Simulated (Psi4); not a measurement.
# wB97X/def2-SVPD (core potential) run of F2OTe (SMILES O=[Te](F)F)

What is the vertical ionisation energy of F2OTe at wB97X/def2-SVPD (core potential)? 

The results are computed with Psi4 1.11.

**1. The molecule**

F2OTe: 4 atoms, total charge 0, spin state singlet. As SMILES, `O=[Te](F)F`. The shape comes from GFN2-xTB, which is rough for such elements, and wasn't checked as a minimum.

Bond lengths: Te1–O2 1.729 Å, Te1–F3 1.955 Å, Te1–F4 1.955 Å. Angles: O2–Te1–F3 100.5°, O2–Te1–F4 100.6°, F3–Te1–F4 86.2°.

**2. The energy at wB97X/def2-SVPD (core potential)**

Contents of calc.inp:

```
memory 1600 MB

molecule mol {
  0 1
  Te     0.22183495     0.00512116     1.37271595
  O      3.07072936    -0.05650281    -0.22578448
  F     -1.60027677     2.54931613    -0.59118192
  F     -1.69226864    -2.49793448    -0.55576845
  units au
  symmetry c1
}

set globals {
  basis def2-SVPD
  puream true
  e_convergence 1e-09
  d_convergence 1e-08
  scf_type pk
  dft_radial_points 99
  dft_spherical_points 590
}

E, wfn = energy("wb97x", return_wfn=True)
oeprop(wfn, "LOWDIN_CHARGES", "MAYER_INDICES", "WIBERG_LOWDIN_INDICES")
```

Started as:

```sh
psi4 calc.inp calc.out -n 1
```

calc.out:

```text
Psi4 1.11 release

   => Loading Basis Set <=

    Name: DEF2-SVPD
    Role: ORBITAL
    Keyword: BASIS

    !!!  WARNING: ECP capability is in beta. Please check occupations closely.  !!!

         ---------------------------------------------------------
                                   SCF
                              RKS Reference
                        1 Threads,   1525 MiB Core
         ---------------------------------------------------------

  ==> Geometry <==

    Molecular point group: c1
    Full point group: C1

    Geometry (in Bohr), charge = 0, multiplicity = 1:

       Center              X                  Y                   Z               Mass
    ------------   -----------------  -----------------  -----------------  -----------------
         TE           0.138197858027     0.001109792515     0.541153008716   129.906222748000
         O            2.987092268027    -0.060514177485    -1.057347421284    15.994914619570
         F           -1.683913861973     2.545304762515    -1.422744861284    18.998403162730
         F           -1.775905731973    -2.501945847485    -1.387331391284    18.998403162730

  Running in c1 symmetry.

[... 137 lines left out ...]
   @RKS iter SAD:  -539.56979751570998   -5.39570e+02   0.00000e+00
[... 2 lines left out ...]
   @RKS iter   3:  -542.64433079560376   -8.00658e-01   2.82286e-03 ADIIS/DIIS
[... 2 lines left out ...]
   @RKS iter   6:  -542.67670703051147   -2.75926e-04   4.11303e-05 DIIS
[... 2 lines left out ...]
   @RKS iter   9:  -542.67672732454105   -2.34327e-07   1.24996e-06 DIIS
[... 2 lines left out ...]
   @RKS iter  12:  -542.67672734856342   -6.06974e-10   3.22222e-08 DIIS
[... 2 lines left out ...]
  Energy and wave function converged.
[... 37 lines left out ...]
    Nuclear Repulsion Energy =            218.5980895816601333
[... 2 lines left out ...]
    DFT Exchange-Correlation Energy =     -35.9161751560147451
[... 2 lines left out ...]
    Total Energy =                       -542.6767273485993428
[... 16 lines left out ...]
 Dipole Z            :         22.6319977          -20.7617934            1.8702043
[... 15 lines left out ...]
  Total alpha = 25.00000, Total beta = 25.00000, Total charge = -0.00000

  Mayer Bond Indices:

  Irrep: 1 Size: 4 x 4

                 1                   2                   3                   4

    1     0.00000000000000     1.58147712447548     0.56993639411793     0.56985332396630
    2     1.58147712447548     0.00000000000000    -0.02654904766008    -0.02637496606231
    3     0.56993639411793    -0.02654904766008     0.00000000000000    -0.04947159270610
    4     0.56985332396630    -0.02637496606231    -0.04947159270610     0.00000000000000

  Atomic Valences:

 #  #
 Irrep: 1
      1:    2.721266842559706
      2:    1.528553110753091
      3:    0.493915753751751
      4:    0.494006765197889

  Wiberg Bond Indices using Orthogonal Lowdin Orbitals:

  Irrep: 1 Size: 4 x 4

                 1                   2                   3                   4

    1     0.00000000000000     2.43797346188218     1.26336659231341     1.26369994228591
    2     2.43797346188218     0.00000000000000     0.25508512457714     0.25493915778321
    3     1.26336659231341     0.25508512457714     0.00000000000000     0.18211224097116
    4     1.26369994228591     0.25493915778321     0.18211224097116     0.00000000000000

  Atomic Valences:

 #  #
 Irrep: 1
      1:    4.965039996481501
      2:    2.947997744242532
      3:    1.700563957861715
      4:    1.700751341040289

    Psi4 run time: 0:00:11.51
```

It took 12 s on 1 thread of Intel Xeon 6975P-C (Granite Rapids), shared host; peak memory 0.75 GiB.

**3. The doublet cation: energy and gradient at U-wB97X/def2-SVPD (core potential)**

Contents of job.json:

```json
{
 "schema_name": "qcschema_input",
 "schema_version": 1,
 "molecule": {
  "schema_name": "qcschema_molecule",
  "schema_version": 2,
  "symbols": ["Te", "O", "F", "F"],
  "geometry": [0.22183495, 0.00512116, 1.37271595, 3.07072936, -0.05650281, -0.22578448, -1.60027677, 2.54931613, -0.59118192, -1.69226864, -2.49793448, -0.55576845],
  "molecular_charge": 1,
  "molecular_multiplicity": 2,
  "fix_symmetry": "c1",
  "fix_com": true,
  "fix_orientation": true
 },
 "driver": "gradient",
 "model": {
  "method": "wb97x",
  "basis": "def2-SVPD"
 },
 "keywords": {
  "reference": "uks",
  "puream": true,
  "e_convergence": 1e-09,
  "d_convergence": 1e-08,
  "scf_type": "pk",
  "dft_radial_points": 99,
  "dft_spherical_points": 590,
  "maxiter": 200
 }
}
```

Started as:

```sh
psi4 --qcschema job.json -n 1 --memory 1600MB
```

stdout, cut to the lines that bear on the results:

```text
[...]
    !!!  WARNING: ECP capability is in beta. Please check occupations closely.  !!!
[...]
  Running in c1 symmetry.
[...]
   @UKS iter   3:  -542.19903152515963   -6.37268e-01   2.13164e-03 DIIS/ADIIS
[...]
   @UKS iter  23:  -542.23932036497945   -3.09115e-10   2.79608e-08 DIIS
[...]
   @S^2 Expected:                7.500000000E-01
[...]
  @UKS Final Energy:  -542.23932036544295
[...]
  -Total Gradient:
     Atom            X                  Y                   Z
    ------   -----------------  -----------------  -----------------
       1        0.174046494025    -0.003332736355    -0.025248403125
       2       -0.126803913372     0.002767525195     0.072272288594
       3       -0.023201183119     0.022336067332    -0.023878551252
       4       -0.023999512230    -0.021776099810    -0.023530955894
[...]
```

The result, in JSON:

```text
{
 "driver": "gradient",
 "model": {
  "method": "wb97x",
  "basis": "def2-SVPD"
 },
 "success": true,
 "return_result": [0.17404649402464664, -0.0033327363548973214, -0.025248403125109842, -0.12680391337221772, 0.0027675251951802186, 0.07227228859416852, -0.023201183119211145, 0.022336067332142016, -0.023878551251709894, -0.023999512229504173, -0.02177609981017009, -0.02353095589374348],
 "properties": {
  "calcinfo_nbasis": 104,
  "calcinfo_nmo": 104,
  "calcinfo_nalpha": 25,
  "calcinfo_nbeta": 24,
  "calcinfo_natom": 4,
  "nuclear_repulsion_energy": 218.59808958166013,
  "return_energy": -542.239320365443,
  "return_gradient": [0.17404649402464664, -0.0033327363548973214, -0.025248403125109842, -0.12680391337221772, 0.0027675251951802186, 0.07227228859416852, -0.023201183119211145, 0.022336067332142016, -0.023878551251709894, -0.023999512229504173, -0.02177609981017009, -0.02353095589374348],
  "scf_one_electron_energy": -1269.0848574802449,
  "scf_two_electron_energy": 543.9846137447805,
  "scf_xc_energy": -35.73716621163868,
  "scf_dipole_moment": [0.7255597674031615, 0.0015441798528996742, 2.205913483010022],
  "scf_total_energy": -542.239320365443,
  "scf_total_gradient": [0.17404649402464664, -0.0033327363548973214, -0.025248403125109842, -0.12680391337221772, 0.0027675251951802186, 0.07227228859416852, -0.023201183119211145, 0.022336067332142016, -0.023878551251709894, -0.023999512229504173, -0.02177609981017009, -0.02353095589374348],
  "scf_iterations": 25
 }
}
```

Wall time 37 s (1 thread of Intel Xeon 6975P-C (Granite Rapids), shared host); peak memory 0.75 GiB.

**4. Summary of results**

Level: wB97X/def2-SVPD (core potential).

| quantity | value |
| --- | --- |
| singlet F2OTe: total energy | -542.67673 Eh |
| singlet F2OTe: dipole moment | 4.77 D |
| singlet F2OTe: HOMO energy | -12.02 eV |
| singlet F2OTe: LUMO energy | -1.27 eV |
| singlet F2OTe: HOMO–LUMO gap | 10.75 eV |
| doublet cation: total energy | -542.23932 Eh |
| doublet cation: HOMO energy (highest over α and β) | -20.25 eV |
| doublet cation: LUMO energy (lowest over α and β) | -11.78 eV |
| doublet cation: ⟨S²⟩ | 0.761 |
| doublet cation: largest force on an atom | 9.045 eV/Å |
| vertical ionisation energy (to the doublet cation) | 11.902 eV |

The vertical ionisation energy comes to 11.90 eV (274 kcal/mol). −ε(HOMO) before ionisation, 12.02 eV, is 0.12 eV above this ionisation energy.
